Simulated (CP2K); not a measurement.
# CH3Cl3Sn (methyltin trichloride), step by step

Wanted: energy and forces (singlet CH3Cl3Sn, PBE/TZVP-MOLOPT-PBE-GTH), then energy and forces (doublet CH3Cl3Sn+, UPBE/TZVP-MOLOPT-PBE-GTH), then energy and forces (singlet CH3Cl3Sn, PBE/TZVP-MOLOPT-PBE-GTH), then energy and gradient (doublet CH3Cl3Sn+, UPBE/TZVP-MOLOPT-PBE-GTH), then energy and forces (singlet CH3Cl3Sn, PBE/TZVP-MOLOPT-PBE-GTH), then energy and gradient (doublet CH3Cl3Sn+, UPBE/TZVP-MOLOPT-PBE-GTH) of CH3Cl3Sn. The setting varied is the cutoff. 

Program for the calculation: CP2K 2026.2.

8 further runs of the same task are left out: 8 set aside as unsound or not needed.

## (1) The molecule

The species is CH3Cl3Sn (8 atoms), meant as a singlet with charge 0. SMILES: `[CH3][Sn]([Cl])([Cl])[Cl]`. The shape comes from GFN2-xTB, which is rough for such elements, and wasn't checked as a minimum.

Bond lengths: C1–Sn2 2.218 Å, Sn2–Cl3 2.326 Å, Sn2–Cl4 2.327 Å, Sn2–Cl5 2.327 Å, C1–H6 1.083 Å, C1–H7 1.083 Å, C1–H8 1.083 Å. Some angles: C1–Sn2–Cl3 112.5°, C1–Sn2–Cl4 112.4°, C1–Sn2–Cl5 112.4°, Cl3–Sn2–Cl4 106.4°, Cl3–Sn2–Cl5 106.4°, Cl4–Sn2–Cl5 106.3°, Sn2–C1–H6 107.5°, Sn2–C1–H7 107.4°, Sn2–C1–H8 107.6°, H6–C1–H7 111.4°.

## (2) Energy and gradient at PBE/TZVP-MOLOPT-PBE-GTH (core potential) (run 1)

run.inp reads:

```
&GLOBAL
   PROJECT run
   RUN_TYPE ENERGY_FORCE
   PRINT_LEVEL MEDIUM
&END GLOBAL
&FORCE_EVAL
   METHOD QUICKSTEP
   &DFT
      BASIS_SET_FILE_NAME BASIS_MOLOPT_UZH
      POTENTIAL_FILE_NAME POTENTIAL_UZH
      CHARGE 0
      MULTIPLICITY 1
      &QS
         METHOD GPW
         EPS_DEFAULT 1.0E-10
      &END QS
      &MGRID
         CUTOFF 350
         REL_CUTOFF 50
         NGRIDS 4
      &END MGRID
      &POISSON
         PERIODIC NONE
         POISSON_SOLVER MULTIPOLE
      &END POISSON
      &SCF
         SCF_GUESS ATOMIC
         EPS_SCF 1.0E-06
         MAX_SCF 150
         ADDED_MOS 3
         &DIAGONALIZATION
            ALGORITHM STANDARD
         &END DIAGONALIZATION
         &MIXING
            METHOD BROYDEN_MIXING
            ALPHA 0.4
            NBUFFER 4
         &END MIXING
      &END SCF
      &XC
         &XC_FUNCTIONAL PBE
         &END XC_FUNCTIONAL
      &END XC
      &PRINT
         &MOMENTS
            PERIODIC F
            REFERENCE COM
            MAX_MOMENT 1
         &END MOMENTS
         &MO ON
            ENERGIES T
            OCCUPATION_NUMBERS T
            NDIGITS 6
            &EACH
               QS_SCF 0
            &END EACH
            ADD_LAST NUMERIC
         &END MO
         &HIRSHFELD OFF
         &END HIRSHFELD
      &END PRINT
   &END DFT
   &SUBSYS
      &CELL
         ABC [angstrom] 11.3 10.7 11.7
         PERIODIC NONE
      &END CELL
      &COORD
         C     -0.927320    -0.282410     0.895650
         Sn     0.631880     0.191100    -0.609250
         Cl     2.527290    -1.136720    -0.374740
         Cl    -0.119110    -0.114450    -2.790060
         Cl     1.354450     2.398940    -0.471490
         H     -1.211660    -1.317430     0.754370
         H     -0.492730    -0.122760     1.874280
         H     -1.762800     0.383740     0.721240
      &END COORD
      &TOPOLOGY
         &CENTER_COORDINATES
         &END CENTER_COORDINATES
      &END TOPOLOGY
      &KIND C
         BASIS_SET TZVP-MOLOPT-PBE-GTH-q4
         POTENTIAL GTH-PBE-q4
      &END KIND
      &KIND Sn
         BASIS_SET TZVP-MOLOPT-PBE-GTH-q14
         POTENTIAL GTH-PBE-q14
      &END KIND
      &KIND Cl
         BASIS_SET TZVP-MOLOPT-PBE-GTH-q7
         POTENTIAL GTH-PBE-q7
      &END KIND
      &KIND H
         BASIS_SET TZVP-MOLOPT-PBE-GTH-q1
         POTENTIAL GTH-PBE-q1
      &END KIND
   &END SUBSYS
   &PRINT
      &FORCES ON
      &END FORCES
   &END PRINT
&END FORCE_EVAL
```

Run with:

```sh
$ OMP_NUM_THREADS=2 cp2k.psmp run.inp > run.out
```

The log of the run, cut to the lines that bear on the results:

```text
CP2K| version string:                                       CP2K version 2026.2
[...]
 GLOBAL| Method name                                                        CP2K
[...]
 GLOBAL| Run type                                                   ENERGY_FORCE
[...]
 DFT| Spin restricted Kohn-Sham (RKS) calculation                            RKS
 DFT| Multiplicity                                                             1
[...]
 DFT| Charge                                                                   0
[...]
 FUNCTIONAL| PBE:
 QS| Method:                                                                 GPW
[...]
 QS| Density cutoff [a.u.]:                                                175.0
[...]
 QS| Relative density cutoff [a.u.]:                                        25.0
[...]
                             - Atoms:                                          8
[...]
                             - Spherical basis functions:                    120
[...]
 Number of electrons:                                                         42
[...]
     1 NoMix/Diag. 0.40E+00    1.1     1.25533655      -119.7621160499 -1.20E+02
[...]
    21 Broy./Diag. 0.40E+00    1.3     0.00000083      -120.0505075542  1.24E-06
  *** SCF run converged in    21 steps ***
[...]
  Overlap energy of the core charge distribution:               0.00000117703573
  Self energy of the core charge distribution:               -226.01160947269727
  Core Hamiltonian energy:                                     60.67977929422764
  Hartree energy:                                              65.05653660569267
  Exchange-correlation energy:                                -19.77521515848292
  Total energy:                                              -120.05050755422415
[...]
                     Mulliken Population Analysis
 #  Atom  Element  Kind  Atomic population                           Net charge
       1     C        1          4.313811                             -0.313811
       2     Sn       2         13.021781                              0.978219
       3     Cl       3          7.328100                             -0.328100
       4     Cl       3          7.328235                             -0.328235
       5     Cl       3          7.326227                             -0.326227
       6     H        4          0.894383                              0.105617
       7     H        4          0.894024                              0.105976
       8     H        4          0.893438                              0.106562
 # Total charge                             42.000000                  0.000000
[...]
  Dipole moment [Debye]
    X= -0.2491098E+01 Y= -0.7537513E+00 Z=  0.2400616E+01  Total=      3.5407157
  Decoupling Energy:                                               0.0001828530
 ENERGY| Total FORCE_EVAL ( QS ) energy [hartree]           -120.050509844442345
 FORCES| Atomic forces [hartree/bohr]
 FORCES|   Atom     x               y               z               |f|
 FORCES|      1  1.32418190E-02  4.06823674E-03 -1.29302866E-02   1.89496341E-02
 FORCES|      2 -1.47278534E-02 -4.05799563E-03  1.44692490E-02   2.10412966E-02
 FORCES|      3  5.20100576E-03 -4.16313047E-03  1.11917977E-03   6.75534452E-03
 FORCES|      4 -2.59014671E-03 -1.10436289E-03 -5.88000728E-03   6.51942965E-03
 FORCES|      5  1.67576267E-03  6.03173894E-03  8.34745538E-04   6.31560412E-03
 FORCES|      6 -1.38141995E-03 -7.69177028E-03 -1.88221905E-03   8.03830826E-03
 FORCES|      7  4.14442192E-03  1.47955077E-03  6.74487234E-03   8.05348411E-03
 FORCES|      8 -5.50194313E-03  5.35397495E-03 -2.21869103E-03   7.99118363E-03
 FORCES| Sum     6.16461735E-05 -8.37578673E-05  2.56842736E-04
 FORCES| Total atomic force                                       2.77098939E-04
[...]
```

It took 29 s on 2 threads of Arm Neoverse V1, shared host; peak memory 1.4 GiB.

## (3) The doublet cation: energy and gradient at UPBE/TZVP-MOLOPT-PBE-GTH (core potential) (run 2)

qs.inp reads:

```
&FORCE_EVAL
 METHOD QS
 &DFT
  BASIS_SET_FILE_NAME BASIS_MOLOPT_UZH
  POTENTIAL_FILE_NAME POTENTIAL_UZH
  CHARGE 1
  MULTIPLICITY 2
  SPIN_POLARIZED T
  ! Quickstep
  &QS
   METHOD GPW
   EPS_DEFAULT 1.0E-10
  &END
  &MGRID
   CUTOFF 350
   REL_CUTOFF 50
   NGRIDS 4
  &END
  ! isolated system
  &POISSON
   PERIODIC NONE
   POISSON_SOLVER MULTIPOLE
  &END
  &SCF
   SCF_GUESS ATOMIC
   EPS_SCF 1.0E-06
   MAX_SCF 40
   &OT ON
    MINIMIZER CG
    PRECONDITIONER FULL_SINGLE_INVERSE
   &END
   &OUTER_SCF
    EPS_SCF 1.0E-06
    MAX_SCF 10
   &END
  &END
  &XC
   &XC_FUNCTIONAL PBE
   &END
  &END
  &PRINT
   &MOMENTS
    PERIODIC F
    REFERENCE COM
    MAX_MOMENT 1
   &END
   &MO_CUBES
    NLUMO 1
    NHOMO -1
    WRITE_CUBE F
   &END
   &HIRSHFELD OFF
   &END
  &END
 &END
 ! structure
 &SUBSYS
  &CELL
   ABC [angstrom] 11.3 10.7 11.7
   PERIODIC NONE
  &END
  &COORD
   C     -0.927320    -0.282410     0.895650
   Sn     0.631880     0.191100    -0.609250
   Cl     2.527290    -1.136720    -0.374740
   Cl    -0.119110    -0.114450    -2.790060
   Cl     1.354450     2.398940    -0.471490
   H     -1.211660    -1.317430     0.754370
   H     -0.492730    -0.122760     1.874280
   H     -1.762800     0.383740     0.721240
  &END
  &TOPOLOGY
   &CENTER_COORDINATES
   &END
  &END
  &KIND C
   BASIS_SET TZVP-MOLOPT-PBE-GTH-q4
   POTENTIAL GTH-PBE-q4
  &END
  &KIND Sn
   BASIS_SET TZVP-MOLOPT-PBE-GTH-q14
   POTENTIAL GTH-PBE-q14
  &END
  &KIND Cl
   BASIS_SET TZVP-MOLOPT-PBE-GTH-q7
   POTENTIAL GTH-PBE-q7
  &END
  &KIND H
   BASIS_SET TZVP-MOLOPT-PBE-GTH-q1
   POTENTIAL GTH-PBE-q1
  &END
 &END
 &PRINT
  &FORCES ON
  &END
 &END
&END

&GLOBAL
 PROJECT_NAME qs
 RUN_TYPE ENERGY_FORCE
 PRINT_LEVEL MEDIUM
&END
```

Run with:

```sh
$ OMP_NUM_THREADS=2 cp2k.psmp -i qs.inp -o qs.out
```

The log of the run, cut to the lines that bear on the results:

```text
CP2K| version string:                                       CP2K version 2026.2
[...]
 GLOBAL| Method name                                                        CP2K
[...]
 GLOBAL| Run type                                                   ENERGY_FORCE
[...]
 DFT| Spin unrestricted (spin-polarized) Kohn-Sham calculation               UKS
 DFT| Multiplicity                                                             2
[...]
 DFT| Charge                                                                   1
[...]
 FUNCTIONAL| PBE:
 QS| Method:                                                                 GPW
[...]
 QS| Density cutoff [a.u.]:                                                175.0
[...]
 QS| Relative density cutoff [a.u.]:                                        25.0
[...]
                             - Atoms:                                          8
[...]
                             - Spherical basis functions:                    120
[...]
 Number of electrons:                                                         21
[...]
     1 OT CG       0.80E-01    1.8     0.06704268      -117.1149663983 -1.17E+02
[...]
    22 OT CG       0.15E+00    1.9     0.00000072      -119.6721471461 -6.42E-10
  *** SCF run converged in    22 steps ***
[...]
  Overlap energy of the core charge distribution:               0.00000117703573
  Self energy of the core charge distribution:               -226.01160947269727
  Core Hamiltonian energy:                                     60.39583794500032
  Hartree energy:                                              65.39110101460466
  Exchange-correlation energy:                                -19.44747781003283
  Total energy:                                              -119.67214714608940
[...]
  Dipole moment [Debye]
    X= -0.2925310E+01 Y= -0.8537117E+00 Z=  0.2810693E+01  Total=      4.1456310
[...]
 HOMO - LUMO gap [eV] :    0.032390
[...]
 ENERGY| Total FORCE_EVAL ( QS ) energy [hartree]           -119.672147146323738
[...]
```

It took 5.1 min on 2 threads of Arm Neoverse V1, shared host; peak memory 1.2 GiB.

Runs 3 to 4 aren't shown in full; the table further down has their settings and results.

## (4) Energy and gradient at PBE/TZVP-MOLOPT-PBE-GTH (core potential) (run 5)

mol.inp reads:

```
&GLOBAL
  PROJECT mol
  RUN_TYPE ENERGY_FORCE
  PRINT_LEVEL MEDIUM
&END GLOBAL
&FORCE_EVAL
  METHOD Quickstep
  &DFT
    BASIS_SET_FILE_NAME BASIS_MOLOPT_UZH
    POTENTIAL_FILE_NAME POTENTIAL_UZH
    &QS
      METHOD GPW
      EPS_DEFAULT 1.0E-10
    &END QS
    &MGRID
      CUTOFF 600
      REL_CUTOFF 50
      NGRIDS 4
    &END MGRID
    &POISSON
      PERIODIC NONE
      POISSON_SOLVER MULTIPOLE
    &END POISSON
    &SCF
      SCF_GUESS ATOMIC
      EPS_SCF 1.0E-06
      MAX_SCF 150
      ADDED_MOS 3
      &DIAGONALIZATION
        ALGORITHM STANDARD
      &END DIAGONALIZATION
      &MIXING
        METHOD BROYDEN_MIXING
        ALPHA 0.4
        NBUFFER 4
      &END MIXING
    &END SCF
    &XC
      &XC_FUNCTIONAL PBE
      &END XC_FUNCTIONAL
    &END XC
    &PRINT
      &MOMENTS
        PERIODIC F
        REFERENCE COM
        MAX_MOMENT 1
      &END MOMENTS
      &MO ON
        ENERGIES T
        OCCUPATION_NUMBERS T
        NDIGITS 6
        &EACH
          QS_SCF 0
        &END EACH
        ADD_LAST NUMERIC
      &END MO
      &HIRSHFELD OFF
      &END HIRSHFELD
    &END PRINT
  &END DFT
  &SUBSYS
    &CELL
      ABC 11.3 10.7 11.7
      PERIODIC NONE
    &END CELL
    &COORD
      C     -0.927320    -0.282410     0.895650
      Sn     0.631880     0.191100    -0.609250
      Cl     2.527290    -1.136720    -0.374740
      Cl    -0.119110    -0.114450    -2.790060
      Cl     1.354450     2.398940    -0.471490
      H     -1.211660    -1.317430     0.754370
      H     -0.492730    -0.122760     1.874280
      H     -1.762800     0.383740     0.721240
    &END COORD
    &TOPOLOGY
      &CENTER_COORDINATES
      &END CENTER_COORDINATES
    &END TOPOLOGY
    &KIND C
      BASIS_SET TZVP-MOLOPT-PBE-GTH-q4
      POTENTIAL GTH-PBE-q4
    &END KIND
    &KIND Sn
      BASIS_SET TZVP-MOLOPT-PBE-GTH-q14
      POTENTIAL GTH-PBE-q14
    &END KIND
    &KIND Cl
      BASIS_SET TZVP-MOLOPT-PBE-GTH-q7
      POTENTIAL GTH-PBE-q7
    &END KIND
    &KIND H
      BASIS_SET TZVP-MOLOPT-PBE-GTH-q1
      POTENTIAL GTH-PBE-q1
    &END KIND
  &END SUBSYS
  &PRINT
    &FORCES ON
    &END FORCES
  &END PRINT
&END FORCE_EVAL
```

Run with:

```sh
$ OMP_NUM_THREADS=2 cp2k.psmp -i mol.inp -o mol.out
```

The log of the run, cut to the lines that bear on the results:

```text
CP2K| version string:                                       CP2K version 2026.2
[...]
 GLOBAL| Method name                                                        CP2K
[...]
 GLOBAL| Run type                                                   ENERGY_FORCE
[...]
 DFT| Spin restricted Kohn-Sham (RKS) calculation                            RKS
 DFT| Multiplicity                                                             1
[...]
 DFT| Charge                                                                   0
[...]
 FUNCTIONAL| PBE:
 QS| Method:                                                                 GPW
[...]
 QS| Density cutoff [a.u.]:                                                300.0
[...]
 QS| Relative density cutoff [a.u.]:                                        25.0
[...]
                             - Atoms:                                          8
[...]
                             - Spherical basis functions:                    120
[...]
 Number of electrons:                                                         42
[...]
     1 NoMix/Diag. 0.40E+00    2.3     1.25534054      -119.7621195544 -1.20E+02
[...]
    21 Broy./Diag. 0.40E+00    3.0     0.00000082      -120.0505038353  1.24E-06
  *** SCF run converged in    21 steps ***
[...]
  Overlap energy of the core charge distribution:               0.00000117703573
  Self energy of the core charge distribution:               -226.01160947269727
  Core Hamiltonian energy:                                     60.67973220640616
  Hartree energy:                                              65.05657955082287
  Exchange-correlation energy:                                -19.77520729682771
  Total energy:                                              -120.05050383526023
[...]
  Dipole moment [Debye]
    X= -0.2491085E+01 Y= -0.7537627E+00 Z=  0.2400628E+01  Total=      3.5407170
  Decoupling Energy:                                               0.0001828559
 ENERGY| Total FORCE_EVAL ( QS ) energy [hartree]           -120.050506114800640
[...]
```

Wall time 68 s (2 threads of Arm Neoverse V1, shared host); peak memory 3 GiB.

## (5) The doublet cation: energy and forces at UPBE/TZVP-MOLOPT-PBE-GTH (core potential) (run 6)

gas.inp reads:

```
&force_eval
  method Quickstep
  &dft
    basis_set_file_name BASIS_MOLOPT_UZH
    potential_file_name POTENTIAL_UZH
    charge 1
    multiplicity 2
    uks T
    &qs
      method GPW
      eps_default 1.0E-10
    &end qs
    # plane-wave cutoff in Ry
    &mgrid
      cutoff 600
      rel_cutoff 50
      ngrids 4
    &end mgrid
    # cluster boundary conditions
    &poisson
      periodic NONE
      poisson_solver MULTIPOLE
    &end poisson
    # SCF settings
    &scf
      scf_guess ATOMIC
      eps_scf 1.0E-06
      max_scf 40
      &ot ON
        minimizer CG
        preconditioner FULL_SINGLE_INVERSE
      &end ot
      &outer_scf
        eps_scf 1.0E-06
        max_scf 10
      &end outer_scf
    &end scf
    # exchange and correlation
    &xc
      &xc_functional PBE
      &end xc_functional
    &end xc
    # extra output
    &print
      &moments
        periodic F
        reference COM
        max_moment 1
      &end moments
      &mo_cubes
        nlumo 1
        nhomo -1
        write_cube F
      &end mo_cubes
      &hirshfeld OFF
      &end hirshfeld
    &end print
  &end dft
  # structure
  &subsys
    &cell
      abc [angstrom] 11.3 10.7 11.7
      periodic NONE
    &end cell
    &coord
      C     -0.927320    -0.282410     0.895650
      Sn     0.631880     0.191100    -0.609250
      Cl     2.527290    -1.136720    -0.374740
      Cl    -0.119110    -0.114450    -2.790060
      Cl     1.354450     2.398940    -0.471490
      H     -1.211660    -1.317430     0.754370
      H     -0.492730    -0.122760     1.874280
      H     -1.762800     0.383740     0.721240
    &end coord
    &topology
      &center_coordinates
      &end center_coordinates
    &end topology
    &kind C
      basis_set TZVP-MOLOPT-PBE-GTH-q4
      potential GTH-PBE-q4
    &end kind
    &kind Sn
      basis_set TZVP-MOLOPT-PBE-GTH-q14
      potential GTH-PBE-q14
    &end kind
    &kind Cl
      basis_set TZVP-MOLOPT-PBE-GTH-q7
      potential GTH-PBE-q7
    &end kind
    &kind H
      basis_set TZVP-MOLOPT-PBE-GTH-q1
      potential GTH-PBE-q1
    &end kind
  &end subsys
  # extra output
  &print
    &forces ON
    &end forces
  &end print
&end force_eval
&global
  project_name gas
  run_type ENERGY_FORCE
  print_level MEDIUM
&end global
```

Run with:

```sh
$ OMP_NUM_THREADS=2 cp2k.psmp -i gas.inp -o gas.out
```

The log of the run, cut to the lines that bear on the results:

```text
CP2K| version string:                                       CP2K version 2026.2
[...]
 GLOBAL| Method name                                                        CP2K
[...]
 GLOBAL| Run type                                                   ENERGY_FORCE
[...]
 DFT| Spin unrestricted (spin-polarized) Kohn-Sham calculation               UKS
 DFT| Multiplicity                                                             2
[...]
 DFT| Charge                                                                   1
[...]
 FUNCTIONAL| PBE:
 QS| Method:                                                                 GPW
[...]
 QS| Density cutoff [a.u.]:                                                300.0
[...]
 QS| Relative density cutoff [a.u.]:                                        25.0
[...]
                             - Atoms:                                          8
[...]
                             - Spherical basis functions:                    120
[...]
 Number of electrons:                                                         21
[...]
     1 OT CG       0.80E-01    4.2     0.06704273      -117.1149629028 -1.17E+02
[...]
    21 OT CG       0.24E+00    5.1     0.00000097      -119.6721440835 -1.05E-09
  *** SCF run converged in    21 steps ***
[...]
  Overlap energy of the core charge distribution:               0.00000117703573
  Self energy of the core charge distribution:               -226.01160947269727
  Core Hamiltonian energy:                                     60.39578856453672
  Hartree energy:                                              65.39114518143182
  Exchange-correlation energy:                                -19.44746953381039
  Total energy:                                              -119.67214408350338
[...]
  Dipole moment [Debye]
    X= -0.2925257E+01 Y= -0.8537142E+00 Z=  0.2810669E+01  Total=      4.1455782
[...]
 HOMO - LUMO gap [eV] :    0.032375
[...]
 ENERGY| Total FORCE_EVAL ( QS ) energy [hartree]           -119.672144083719076
[...]
```

It took 12 min on 2 threads of Arm Neoverse V1, shared host; peak memory 2.6 GiB.

## (6) Overview of the runs

```tsv
run	level	cutoff	iteration cap	partner	energy (Eh)	HOMO energy (eV)	LUMO energy (eV)	largest force (eV/Å)	wall time
1	PBE/TZVP-MOLOPT-PBE-GTH (core potential)	350	150	base	-120.050510	-7.74	-3.44	1.082	29 s
2	UPBE/TZVP-MOLOPT-PBE-GTH (core potential)	350	40	cation	-119.672147	-12.89	-12.85	0.628	5.1 min
3	PBE/TZVP-MOLOPT-PBE-GTH (core potential)	450	150	base	-120.050511	-7.74	-3.44	1.077	42 s
4	UPBE/TZVP-MOLOPT-PBE-GTH (core potential)	450	40	cation	-119.672149	-12.89	-12.85	0.628	7.4 min
5	PBE/TZVP-MOLOPT-PBE-GTH (core potential)	600	150	base	-120.050506	-7.74	-3.44	1.075	68 s
6	UPBE/TZVP-MOLOPT-PBE-GTH (core potential)	600	40	cation	-119.672144	-12.89	-12.85	0.628	12 min
```

## (7) Outcome

| quantity | value |
| --- | --- |
| doublet cation, run 6: total energy | -119.67214 Eh |
| doublet cation, run 6: HOMO energy (highest over α and β) | -12.89 eV |
| doublet cation, run 6: LUMO energy (lowest over α and β) | -12.85 eV |
| doublet cation, run 6: ⟨S²⟩ | 0.754 |
| doublet cation, run 6: largest force on an atom | 0.628 eV/Å |
| vertical ionisation energy (to the doublet cation) (run 1, cutoff 350) | 10.296 eV |
| vertical ionisation energy (to the doublet cation) (run 3, cutoff 450) | 10.296 eV |
| vertical ionisation energy (to the doublet cation) (run 5, cutoff 600) | 10.296 eV |

**Reading.** The vertical ionisation energy comes to 10.30 eV (993 kJ/mol). The negative HOMO energy of the first species, 7.74 eV, lies 2.56 eV below that difference. −ε(HOMO) before ionisation, 7.74 eV, is 2.56 eV below this ionisation energy. Removing an electron at fixed nuclei costs 10.30 eV (237 kcal/mol). All runs together took 27 min, the longest 12 min.
